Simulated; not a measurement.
Crystal: BiS.

```xyz
2
Lattice="4.0029 0.0000 0.0000 0.0000 4.0029 0.0000 0.0000 0.0000 4.0029" Properties=species:S:1:pos:R:3 pbc="T T T"
Bi    2.0015    2.0015    2.0015
S     0.0000    0.0000    0.0000
```

The cell was built by a generator and needn't be a form met in nature.

```yaml
Program: an electronic-structure code
Task: relaxation of cell and atoms
Functional: PBEsol
Dispersion: D3(BJ)
Potentials_or_basis: built-in PAW
Cutoff: "420 eV (not typed: the program's choice for these potentials)"
k_mesh: 7 × 7 × 7
Occupations: fermi-dirac, width 0.05 eV
Spin: no spin polarisation
```

At the start: volume 32.07 Å³/atom.

Q: How do energy, volume and symmetry change on relaxing?

A: It ends after 7 steps and the volume is 21.22 Å³/atom (-33.8 %); space group Pm-3m (No. 221, to 0.05 Å).

The path:
```
step  energy change (eV)  largest force (eV/Å)  volume (Å³)
   1              0.0000                0.0000        64.14
   2             -0.7974                0.0000        55.01
   3             -1.3305                0.0000        46.97
   4             -1.3977                0.0000        39.97
   5             -1.4403                0.0000        42.53
   6             -1.4404                0.0000        42.44
   7             -1.4387                0.0000        42.44
```

Final structure:
```
CELL_PARAMETERS angstrom
3.48820 0.00000 0.00000
0.00000 3.48820 0.00000
0.00000 0.00000 3.48820
ATOMIC_POSITIONS crystal
Bi 0.50000 0.50000 0.50000
S 0.00000 0.00000 0.00000
```

Caveat: the volume moved by over 15 %; the plane-wave basis is chosen anew once the cell has moved, so the energies of steps on either side of that aren't comparable; pairwise dispersion overbinds metals, which lowers pressure and volume; the PAW data sets come from PBE, with cores solved anew for the run's functional, which leaves a small shift of forces and pressure.

The PBEsol+D3(BJ) cell relaxation behind this (2 atoms in its input) needed 2.4 s (wall time) on 2 threads of AMD EPYC 9R45 (Zen 5), with a peak memory of 0.4 GiB. The command was `dft run input.yaml --threads 2 --pin off --max-ram 5632MiB --backend cpu --events-out ev --progress --plain --runs-dir out`. The host was shared, and the program was a development build.
